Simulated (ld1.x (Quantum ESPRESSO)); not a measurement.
# Terbium: generating and testing a TM potential

Aim: build the potential from the settings below, then test how well it stands in for the atom: other configurations, scattering, ghost states and the plane-wave cutoff that it needs.

Method: ld1.x (Quantum ESPRESSO) 7.5, PBE, scalar-relativistic.

## (1) The design

The settings as typed:

- element: terbium (Tb, Z = 65)
- type: norm-conserving Troullier–Martins (Kleinman–Bylander form)
- frozen core: [Xe]
- valence charge: 11
- reference configuration: 4f9 5d0 6s1 6p0 (charge +1)
- partial waves: 6s (bound): rc 3.40 bohr; 6p (bound, empty): rc 3.65 bohr; 4f (bound): rc 1.05 bohr; 5d (bound, empty): rc 1.95 bohr
- local potential: the d channel
- core correction: a·sin(br)/r model core, default radius (core density twice the valence density)

The nodes and maxima of the atom's own shells, from an earlier all-electron run, set the scale for the radii.

All-electron outer shells of the reference configuration (PBE, scalar-relativistic, ld1.x):

```csv
shell,level (eV),outermost node (bohr),outermost maximum (bohr)
5s,-53.90,0.64,1.18
5p,-31.23,0.69,1.35
4f,-9.38,–,0.56
6s,-8.74,1.59,3.28
5d,-6.96,0.78,2.04
6p,-5.40,1.92,4.27
```

## (2) The generation run

File Tb.in:

```
 &input
   title='Tb', zed=65., rel=1, dft='PBE', iswitch=3,
   config='[Xe] 4f9 5d0 6s1 6p0',
   nld=4, rlderiv=3.95, eminld=-3.0, emaxld=5.0, deld=0.02
 /
 &inputp
   pseudotype=2, tm=.true., lloc=2,
   nlcc=.true.,
   file_pseudopw='Tb.UPF', file_wfcaegen='ae.wfc', file_wfcncgen='nc.wfc', file_beta='beta', file_chi='chi'
 /
4
6S  1  0   1.00   0.00  3.40  3.40  0.0
6P  2  1   0.00   0.00  3.65  3.65  0.0
4F  4  3   9.00   0.00  1.05  1.05  0.0
5D  3  2   0.00   0.00  1.95  1.95  0.0
 &test
   configts(1)='4f9 5d0 6s1 6p0'
 /
```

Started as:

```
$ ld1.x < Tb.in > Tb.out
```

What the program wrote to Tb.out (without the banner and most projector matrices):

```text
     Program LD1 v.7.5
     --------------------------- All-electron run ----------------------------

     Tb
     scalar relativistic calculation

     atomic number is 65.00
     dft =PBE   lsd =0 sic =0 latt =0  beta=0.20 tr2=1.0E-14
     Exchange-correlation= PBE
                           (   1   4   3   4   0   0   0)
     mesh =1263 r(mesh) =  99.54529 a.u. xmin = -7.00 dx = 0.01250
     1 Ry =  13.60569312 eV, c = 137.03599908

     n l     nl                  e(Ry)          e(Ha)          e(eV)
     1 0     1S 1( 2.00)     -3812.2747     -1906.1374    -51868.6402
     2 0     2S 1( 2.00)      -632.3376      -316.1688     -8603.3907
     2 1     2P 1( 6.00)      -561.8954      -280.9477     -7644.9768
     3 0     3S 1( 2.00)      -140.6092       -70.3046     -1913.0856
     3 1     3P 1( 6.00)      -118.8893       -59.4447     -1617.5719
     4 0     4S 1( 2.00)       -28.2206       -14.1103      -383.9615
     4 1     4P 1( 6.00)       -21.0719       -10.5359      -286.6977
     3 2     3D 1(10.00)       -90.6086       -45.3043     -1232.7933
     5 0     5S 1( 2.00)        -3.9616        -1.9808       -53.8999
     5 1     5P 1( 6.00)        -2.2953        -1.1477       -31.2295
     4 2     4D 1(10.00)       -11.2643        -5.6321      -153.2584
     4 3     4F 1( 9.00)        -0.6895        -0.3447        -9.3805
     5 2     5D 1( 0.00)        -0.5113        -0.2557        -6.9569
     6 0     6S 1( 1.00)        -0.6423        -0.3211        -8.7389
     6 1     6P 1( 0.00)        -0.3968        -0.1984        -5.3983

     final scf error:  7.2E-15 reached in  36 iterations

     Etot =  -23417.437082 Ry,  -11708.718541 Ha, -318610.462666 eV

     Ekin =   25206.524137 Ry,   12603.262069 Ha,  342952.232110 eV
     Encl =  -57201.771367 Ry,  -28600.885684 Ha, -778269.747316 eV
     Eh   =    9089.275692 Ry,    4544.637846 Ha,  123665.895782 eV
     Exc  =    -511.465544 Ry,    -255.732772 Ha,   -6958.843241 eV

     normalization and overlap integrals

     s(1S/1S) =  1.000000  <r> =   0.0215  <r2> =    0.0006  r(max) =   0.0136
     s(2S/2S) =  1.000000  <r> =   0.0915  <r2> =    0.0099  r(max) =   0.0772
     s(2P/2P) =  1.000000  <r> =   0.0809  <r2> =    0.0080  r(max) =   0.0632
     s(3S/3S) =  1.000000  <r> =   0.2393  <r2> =    0.0655  r(max) =   0.2205
     s(3P/3P) =  1.000000  <r> =   0.2381  <r2> =    0.0657  r(max) =   0.2150
     s(4S/4S) =  1.000000  <r> =   0.5415  <r2> =    0.3309  r(max) =   0.5031
     s(4P/4P) =  1.000000  <r> =   0.5737  <r2> =    0.3744  r(max) =   0.5289
     s(3D/3D) =  1.000000  <r> =   0.2165  <r2> =    0.0551  r(max) =   0.1761
     s(5S/5S) =  1.000000  <r> =   1.3264  <r2> =    1.9816  r(max) =   1.1772
     s(5P/5P) =  1.000000  <r> =   1.5692  <r2> =    2.8039  r(max) =   1.3507
     s(4D/4D) =  1.000000  <r> =   0.6238  <r2> =    0.4518  r(max) =   0.5491
     s(4F/4F) =  1.000000  <r> =   0.9024  <r2> =    1.1244  r(max) =   0.5561
     s(5D/5D) =  1.000000  <r> =   2.8017  <r2> =    9.4904  r(max) =   2.0403
     s(6S/6S) =  1.000000  <r> =   3.7629  <r2> =   15.9404  r(max) =   3.2809
     s(6P/6P) =  1.000000  <r> =   4.8689  <r2> =   26.6878  r(max) =   4.2657

     ------------------------ End of All-electron run ------------------------

     --------------------- Generating NC pseudopotential ---------------------

      Generating local pot.: lloc=2, matching radius rcloc =   1.9500

      Computing core charge for nlcc:

       r > 0.86 : true rho core
       r < 0.86 : rho core = a sin(br)/r    a=  29.55  b=   2.94

      Integrated core pseudo-charge :  18.53

      Wfc   6S  rcut= 3.406  Using Troullier-Martins method

      Wfc   6P  rcut= 3.672  Using Troullier-Martins method

      Wfc   4F  rcut= 1.052  Using Troullier-Martins method

     ------------------- End of pseudopotential generation -------------------

     [... the all-electron block is printed once more ...]


     Computing logarithmic derivative in   3.93292
     Computing logarithmic derivative in   3.93292
     Computing the partial wave expansion
     R is outside the sphere for l=    0 j= 0.00
     R is outside the sphere for l=    1 j= 0.00
       no projector for channel:   2
     R is outside the sphere for l=    3 j= 0.00

     ---------------------- Testing the pseudopotential ----------------------

     Tb
     scalar relativistic calculation

     atomic number is 65.00   valence charge is 11.00
     dft =PBE   lsd =0 sic =0 latt =0  beta=0.20 tr2=1.0E-14
     mesh =1263 r(mesh) =  99.54529 xmin = -7.00 dx = 0.01250

     n l     nl             e AE (Ry)        e PS (Ry)    De AE-PS (Ry)
     4 3     4F   1( 9.00)       -0.68946       -0.68940       -0.00006
     3 2     5D   1( 0.00)       -0.51132       -0.51132       -0.00001
     1 0     6S   1( 1.00)       -0.64230       -0.64230        0.00000
     2 1     6P   1( 0.00)       -0.39677       -0.39677       -0.00000

     eps = 5.7E-15  iter =  7

     Etot =  -23417.437082 Ry,  -11708.718541 Ha, -318610.462666 eV
     Etotps =  -127.487211 Ry,     -63.743606 Ha,   -1734.551874 eV

     Ekin =     293.926700 Ry,     146.963350 Ha,    3999.076475 eV
     Encl =    -209.302878 Ry,    -104.651439 Ha,   -2847.710725 eV
     Ehrt =      88.955319 Ry,      44.477660 Ha,    1210.298778 eV
     Ecxc =     -58.942669 Ry,     -29.471334 Ha,    -801.955862 eV
     (Ecc =     -33.462620 Ry,     -16.731310 Ha,    -455.282136 eV)
     Epseu=    -242.123684 Ry,    -121.061842 Ha,   -3294.260539 eV

     ---------------------- End of pseudopotential test ----------------------
```

Wall time 5 s (1 thread of Neoverse-V1, shared host). (Generation and the later configuration tests together.)

All-electron and pseudo partial waves u(r) = r·R(r), from the program's wave files:

| r (bohr) | 4f AE | 4f PS | 5d AE | 5d PS |
| --- | --- | --- | --- | --- |
| 0.182 | 0.3324 | 0.0938 | 0.1277 | 0.0030 |
| 0.365 | 0.8976 | 0.7349 | -0.1896 | 0.0228 |
| 0.548 | 1.0669 | 1.1823 | -0.2258 | 0.0710 |
| 0.730 | 0.9959 | 1.0492 | -0.0560 | 0.1492 |
| 0.912 | 0.8569 | 0.8589 | 0.1480 | 0.2500 |
| 1.095 | 0.7167 | 0.7167 | 0.3211 | 0.3587 |
| 1.277 | 0.5953 | 0.5953 | 0.4478 | 0.4573 |
| 1.460 | 0.4934 | 0.4934 | 0.5332 | 0.5345 |
| 1.642 | 0.4104 | 0.4104 | 0.5848 | 0.5848 |
| 1.825 | 0.3422 | 0.3422 | 0.6116 | 0.6116 |
| 2.007 | 0.2869 | 0.2869 | 0.6201 | 0.6201 |
| 2.190 | 0.2415 | 0.2415 | 0.6159 | 0.6159 |
| 2.372 | 0.2044 | 0.2044 | 0.6030 | 0.6030 |
| 2.555 | 0.1737 | 0.1737 | 0.5841 | 0.5841 |
| 2.738 | 0.1482 | 0.1482 | 0.5613 | 0.5613 |
| 2.920 | 0.1271 | 0.1271 | 0.5362 | 0.5362 |
| 3.102 | 0.1093 | 0.1093 | 0.5096 | 0.5096 |
| 3.285 | 0.0943 | 0.0943 | 0.4822 | 0.4822 |
| 3.468 | 0.0815 | 0.0815 | 0.4546 | 0.4546 |
| 3.650 | 0.0707 | 0.0707 | 0.4273 | 0.4273 |
| 3.832 | 0.0614 | 0.0614 | 0.4003 | 0.4003 |
| 4.015 | 0.0534 | 0.0534 | 0.3739 | 0.3739 |
| 4.198 | 0.0464 | 0.0464 | 0.3482 | 0.3482 |
| 4.380 | 0.0405 | 0.0405 | 0.3235 | 0.3235 |
| 4.562 | 0.0353 | 0.0353 | 0.2999 | 0.2999 |
| 4.745 | 0.0308 | 0.0308 | 0.2773 | 0.2773 |

## (3) Configuration tests

File Tb.test.in:

```
 &input
   title='Tb', zed=65., rel=1, dft='PBE', iswitch=2,
   config='[Xe] 4f9 5d0 6s1 6p0'
 /
 &test
   file_pseudo='Tb.UPF', nconf=8,
   configts(1)='4f9 5d0 6s1 6p0',
   configts(2)='4f9 5d0 6s2 6p0',
   configts(3)='4f9 5d0 6s0 6p0',
   configts(4)='4f8 5d0 6s0 6p0',
   configts(5)='4f9 5d0 6s0 6p1',
   configts(6)='4f9 5d0 6s1 6p1',
   configts(7)='4f9 5d1 6s1 6p0',
   configts(8)='4f9 5d0 6s0 6p2'
 /
```

Started as:

```
$ ld1.x < Tb.test.in > Tb.test.out
```

Tb.test.out, the pseudopotential blocks, each with the warnings that came before it:

```text
     ---------------------- Testing the pseudopotential ----------------------

     Tb
     scalar relativistic calculation

     atomic number is 65.00   valence charge is 11.00
     dft =PBE   lsd =0 sic =0 latt =0  beta=0.20 tr2=1.0E-14
     mesh =1263 r(mesh) =  99.54529 xmin = -7.00 dx = 0.01250

     n l     nl             e AE (Ry)        e PS (Ry)    De AE-PS (Ry)
     4 3     4F   1( 9.00)       -0.68946       -0.68940       -0.00006
     3 2     5D   1( 0.00)       -0.51132       -0.51132       -0.00001
     1 0     6S   1( 1.00)       -0.64230       -0.64230        0.00000
     2 1     6P   1( 0.00)       -0.39677       -0.39677       -0.00000

     eps = 8.8E-16  iter =  8

     Etot =  -23417.437082 Ry,  -11708.718541 Ha, -318610.462666 eV
     Etotps =  -127.487210 Ry,     -63.743605 Ha,   -1734.551854 eV

     Ekin =     293.926701 Ry,     146.963350 Ha,    3999.076492 eV
     Encl =    -209.302877 Ry,    -104.651439 Ha,   -2847.710715 eV
     Ehrt =      88.955319 Ry,      44.477659 Ha,    1210.298770 eV
     Ecxc =     -58.942669 Ry,     -29.471334 Ha,    -801.955860 eV
     (Ecc =     -33.462620 Ry,     -16.731310 Ha,    -455.282136 eV)
     Epseu=    -242.123684 Ry,    -121.061842 Ha,   -3294.260540 eV

     ---------------------- End of pseudopotential test ----------------------

     Warning: n=2, l=1 expected 0 nodes, found 1
     ---------------------- Testing the pseudopotential ----------------------

     Tb
     [...]
     n l     nl             e AE (Ry)        e PS (Ry)    De AE-PS (Ry)
     4 3     4F   1( 9.00)       -0.22265       -0.22409        0.00144
     3 2     5D   1( 0.00)       -0.09556       -0.09467       -0.00089
     1 0     6S   1( 2.00)       -0.27228       -0.27176       -0.00052
     2 1     6P   1( 0.00)       -0.08613       -0.08613        0.00000

     eps = 6.8E-15  iter = 12

     Etot =  -23417.890058 Ry,  -11708.945029 Ha, -318616.625721 eV
     Etotps =  -127.939949 Ry,     -63.969975 Ha,   -1740.711691 eV
     dEtot_ae =      -0.452976 Ry
     dEtot_ps =      -0.452740 Ry,   Delta E=      -0.000236 Ry

     [...]
     ---------------------- End of pseudopotential test ----------------------

     ---------------------- Testing the pseudopotential ----------------------

     Tb
     [...]
     n l     nl             e AE (Ry)        e PS (Ry)    De AE-PS (Ry)
     4 3     4F   1( 9.00)       -1.23653       -1.23854        0.00201
     3 2     5D   1( 0.00)       -0.99868       -1.00453        0.00584  !
     1 0     6S   1( 0.00)       -1.05344       -1.05808        0.00463
     2 1     6P   1( 0.00)       -0.73916       -0.92341        0.18425  !

     eps = 2.1E-15  iter =  7

     Etot =  -23416.590081 Ry,  -11708.295041 Ha, -318598.938634 eV
     Etotps =  -126.638342 Ry,     -63.319171 Ha,   -1723.002413 eV
     dEtot_ae =       0.847001 Ry
     dEtot_ps =       0.848868 Ry,   Delta E=      -0.001867 Ry

     [...]
     ---------------------- End of pseudopotential test ----------------------

     Warning: n=1, l=0 expected 0 nodes, found 1
     Warning: n=4, l=3 expected 0 nodes, found 1
     ---------------------- Testing the pseudopotential ----------------------

     Tb
     [...]
     n l     nl             e AE (Ry)        e PS (Ry)    De AE-PS (Ry)
     4 3     4F   1( 8.00)       -2.51531       -2.75636        0.24105  !
     3 2     5D   1( 0.00)       -1.82132       -1.89760        0.07627  !
     1 0     6S   1( 0.00)       -1.67715       -1.67715        0.00000
     2 1     6P   1( 0.00)       -1.27135       -1.27135        0.00000

     eps = 1.5E-15  iter =  7

     Etot =  -23414.730380 Ry,  -11707.365190 Ha, -318573.636102 eV
     Etotps =  -124.671852 Ry,     -62.335926 Ha,   -1696.246963 eV
     dEtot_ae =       2.706703 Ry
     dEtot_ps =       2.815358 Ry,   Delta E=      -0.108655 Ry

     [...]
     ---------------------- End of pseudopotential test ----------------------

     BEWARE! Errors in PS-KS equations
     ---------------------- Testing the pseudopotential ----------------------

     Tb
     [...]
     n l     nl             e AE (Ry)        e PS (Ry)    De AE-PS (Ry)
     4 3     4F   1( 9.00)       -0.78596       -1.23854        0.45258  !
     3 2     5D   1( 0.00)       -0.58532       -0.76091        0.17560  !
     1 0     6S   1( 0.00)       -0.69782       -0.69782        0.00000
     2 1     6P   1( 1.00)       -0.44853       -0.44853        0.00000

     eps = 1.3E-15  iter = 23

     Etot =  -23417.189516 Ry,  -11708.594758 Ha, -318607.094359 eV
     Etotps =  -127.086870 Ry,     -63.543435 Ha,   -1729.104950 eV
     dEtot_ae =       0.247566 Ry
     dEtot_ps =       0.400340 Ry,   Delta E=      -0.152774 Ry

     [...]
     ---------------------- End of pseudopotential test ----------------------

     BEWARE! Errors in PS-KS equations
     ---------------------- Testing the pseudopotential ----------------------

     Tb
     [...]
     n l     nl             e AE (Ry)        e PS (Ry)    De AE-PS (Ry)
     4 3     4F   1( 9.00)       -0.32500       -0.14724       -0.17776  !
     3 2     5D   1( 0.00)       -0.17041       -0.05112       -0.11929  !
     1 0     6S   1( 1.00)       -0.32952       -0.24755       -0.08197  !
     2 1     6P   1( 1.00)       -0.13148       -0.12411       -0.00737  !

     eps = 4.3E-16  iter = 15

     Etot =  -23417.697965 Ry,  -11708.848982 Ha, -318614.012157 eV
     Etotps =   -35.159453 Ry,     -17.579727 Ha,    -478.368734 eV
     dEtot_ae =      -0.260883 Ry
     dEtot_ps =      92.327756 Ry,   Delta E=     -92.588639 Ry

     [...]
     ---------------------- End of pseudopotential test ----------------------

     ---------------------- Testing the pseudopotential ----------------------

     Tb
     [...]
     n l     nl             e AE (Ry)        e PS (Ry)    De AE-PS (Ry)
     4 3     4F   1( 9.00)       -0.16516       -0.15545       -0.00971  !
     3 2     5D   1( 1.00)       -0.06939       -0.06828       -0.00110
     1 0     6S   1( 1.00)       -0.25509       -0.25638        0.00129
     2 1     6P   1( 0.00)       -0.08227       -0.08227        0.00000

     eps = 2.9E-15  iter = 14

     Etot =  -23417.708250 Ry,  -11708.854125 Ha, -318614.152090 eV
     Etotps =  -127.756364 Ry,     -63.878182 Ha,   -1738.213882 eV
     dEtot_ae =      -0.271168 Ry
     dEtot_ps =      -0.269154 Ry,   Delta E=      -0.002014 Ry

     [...]
     ---------------------- End of pseudopotential test ----------------------

     BEWARE! Errors in PS-KS equations
     Warning: n=3, l=2 expected 0 nodes, found 1
     ---------------------- Testing the pseudopotential ----------------------

     Tb
     [...]
     n l     nl             e AE (Ry)        e PS (Ry)    De AE-PS (Ry)
     4 3     4F   1( 9.00)       -0.41851       -0.26473       -0.15379  !
     3 2     5D   1( 0.00)       -0.23789       -0.23789        0.00000
     1 0     6S   1( 0.00)       -0.37724       -0.37724        0.00000
     2 1     6P   1( 2.00)       -0.16841       -0.16258       -0.00583  !

     eps = 2.5E-15  iter =169

     Etot =  -23417.494662 Ry,  -11708.747331 Ha, -318611.246079 eV
     Etotps =   -36.170313 Ry,     -18.085157 Ha,    -492.122182 eV
     dEtot_ae =      -0.057580 Ry
     dEtot_ps =      91.316897 Ry,   Delta E=     -91.374476 Ry

     [...]
     ---------------------- End of pseudopotential test ----------------------
```

3 tests gave no usable energy difference (4f9 5d0 6s0 6p1; 4f9 5d0 6s1 6p1; 4f9 5d0 6s0 6p2).

The tests as a table, with energies relative to 4f9 5d0 6s1 6p0. A star marks tests that logged a warning. The frozen-core shift comes from a second all-electron run, not shown, with the core orbitals held at their reference shape; it is that run's ΔE less the relaxed one.

| valence configuration | charge | ΔE all-electron (eV) | error AE − PS (meV) | frozen-core shift (meV) |
| --- | --- | --- | --- | --- |
| 4f9 5d0 6s2 6p0 * | 0 | -6.163 | -3.2 | n/a |
| 4f9 5d0 6s0 6p0 | +2 | 11.524 | -25 | +25 |
| 4f8 5d0 6s0 6p0 * | +3 | 36.827 | -1478 | +1479 |
| 4f9 5d1 6s1 6p0 | 0 | -3.689 | -27 | +22 |

## (4) Does it scatter like the atom?

Taken from the files of the generation run. The phase is arctan(r·u′/u) with u = r·R, unwrapped, with energies in Ry. A pole is an energy at which the radial function vanishes at the test radius. The pseudo phase is shifted by a multiple of π to meet the all-electron one at the reference energy. Levels narrower than the energy grid can be missing from the poles. The last column is the largest difference on the grid between −1 and +1 Ry.

| channel | radius (bohr) | reference (Ry) | poles AE | poles PS | window around the reference with phases within 0.05 rad (Ry) | largest difference near zero (rad) |
| --- | --- | --- | --- | --- | --- | --- |
| s | 3.93 | -0.64 | 0.12, 4.04 | -2.17, 0.11, 2.96 | -2.2 to 1.0 | 0.026 |
| p | 3.93 | -0.40 | -2.28, 0.89 | -0.49, 0.96, 4.42 | -0.5 to 2.2 | 3.119 |
| d | 3.93 | -0.51 | -0.28, 2.37 | -0.28, 2.35 | below 3.9 | 0.020 |
| f | 3.93 | -0.69 | -0.69, 1.52, 4.66 | -0.69, 1.60 | below 0.4 | 0.060 |

Phases (rad) along the scan:

| E (Ry) | p AE | p PS | f AE | f PS |
| --- | --- | --- | --- | --- |
| -3.00 | 1.398 | 1.402 | 1.425 | 1.425 |
| -2.52 | 1.362 | 1.381 | 1.411 | 1.411 |
| -2.04 | -1.767 | 1.351 | 1.394 | 1.394 |
| -1.56 | -1.827 | 1.300 | 1.370 | 1.370 |
| -1.08 | -1.929 | 1.195 | 1.330 | 1.330 |
| -0.60 | -2.265 | 0.838 | -1.837 | -1.837 |
| -0.12 | -3.972 | -3.933 | -2.010 | -2.007 |
| 0.36 | -4.557 | -4.535 | -2.736 | -2.697 |
| 0.84 | -4.702 | -4.688 | -4.356 | -4.326 |
| 1.32 | -4.788 | -4.778 | -4.653 | -4.636 |
| 1.80 | -4.882 | -4.880 | -4.780 | -4.758 |
| 2.28 | -5.083 | -5.156 | -4.925 | -4.870 |
| 2.76 | -6.351 | -7.125 | -5.524 | -5.128 |
| 3.24 | -7.529 | -7.665 | -7.468 | -6.933 |
| 3.72 | -7.712 | -7.778 | -7.721 | -7.625 |
| 4.20 | -7.785 | -7.834 | -7.805 | -7.755 |
| 4.68 | -7.828 | -7.875 | -7.856 | -7.815 |

## (5) Cutoff and ghost test in a Bessel basis

This step uses the generator's waves and projectors in a separate script. Basis: spherical Bessel functions vanishing at 20 bohr, q² up to the cutoff; potential fixed at the reference.

All-electron valence levels (Ry): 6s -0.6423, 6p -0.3968, 4f -0.6895, 5d -0.5113. The lowest levels of each channel (Ry) by cutoff; the last column sums, over occupied levels, occupation times the distance from the level at 400 Ry. A positive value at high cutoff is not a bound level.

| cutoff (Ry) | s #1 | s #2 | p #1 | p #2 | f #1 | d #1 | Σ f·Δε (mRy) |
| --- | --- | --- | --- | --- | --- | --- | --- |
| 8 | -1.9818 | -0.6415 | -0.3967 | -0.2476 | -0.0786 | -0.4616 | 5494.7 |
| 15 | -2.1785 | -0.6422 | -0.4889 | -0.3968 | -0.0788 | -0.5074 | 5492.8 |
| 25 | -2.1806 | -0.6423 | -0.4960 | -0.3968 | -0.0788 | -0.5112 | 5492.5 |
| 40 | -2.1812 | -0.6423 | -0.4965 | -0.3968 | -0.0788 | -0.5113 | 5492.4 |
| 55 | -2.1812 | -0.6423 | -0.4965 | -0.3968 | -0.0788 | -0.5113 | 5492.3 |
| 90 | -2.1812 | -0.6423 | -0.4965 | -0.3968 | -0.0789 | -0.5113 | 5491.6 |
| 120 | -2.1812 | -0.6423 | -0.4965 | -0.3968 | -0.0792 | -0.5113 | 5489.1 |
| 180 | -2.1812 | -0.6423 | -0.4965 | -0.3968 | -0.3013 | -0.5113 | 3490.0 |
| 260 | -2.1812 | -0.6423 | -0.4965 | -0.3968 | -0.6780 | -0.5113 | 99.6 |
| 400 | -2.1812 | -0.6423 | -0.4965 | -0.3968 | -0.6891 | -0.5113 | 0.0 |

The sum stays within 10 mRy only somewhere over 300 Ry and within 1 mRy only somewhere over 300 Ry. The sum leaves out empty levels, which can need more. Ghost test: ghost states, bound below the all-electron valence or empty levels of the same l: s at -29.7 eV, p at -6.8 eV.

## (6) What came out

| quantity | value |
| --- | --- |
| cutoffs for 10 and 1 mRy, occupied levels | over 300 Ry and over 300 Ry |
| bound ghosts | s at -29.68 eV, p at -6.76 eV |
| largest test error (AE − PS) | -1478 meV, for 4f8 5d0 6s0 6p0 (one of 5 tests with a warning) (3 tests unsolved) |
| largest phase difference near zero energy, channels read | 3.119 rad |

In words: A bound ghost (s, p) makes it unfit for use: electrons can fall into a state that the atom doesn't have. By total energies transferability is poor: the largest error is 1478 meV on 36.8 eV, for 4f8 5d0 6s0 6p0. Freezing the core accounts for most of it. Of the tests 3 gave no usable energy difference, which is a warning in itself. The potential is very hard: the looser tolerance needs over 300 Ry. The slowest occupied level is 4f: taken alone it needs over 300 Ry to come within 1 mRy, against 8 Ry for 6s. Near zero energy the largest phase difference among the channels read is 3.12 rad, in the p channel. A step near π is an extra or missing state, not a misfit of shape. The pseudo curves have poles with no partner nearby in the atom's: s at -2.17 Ry, p at -0.49 Ry.
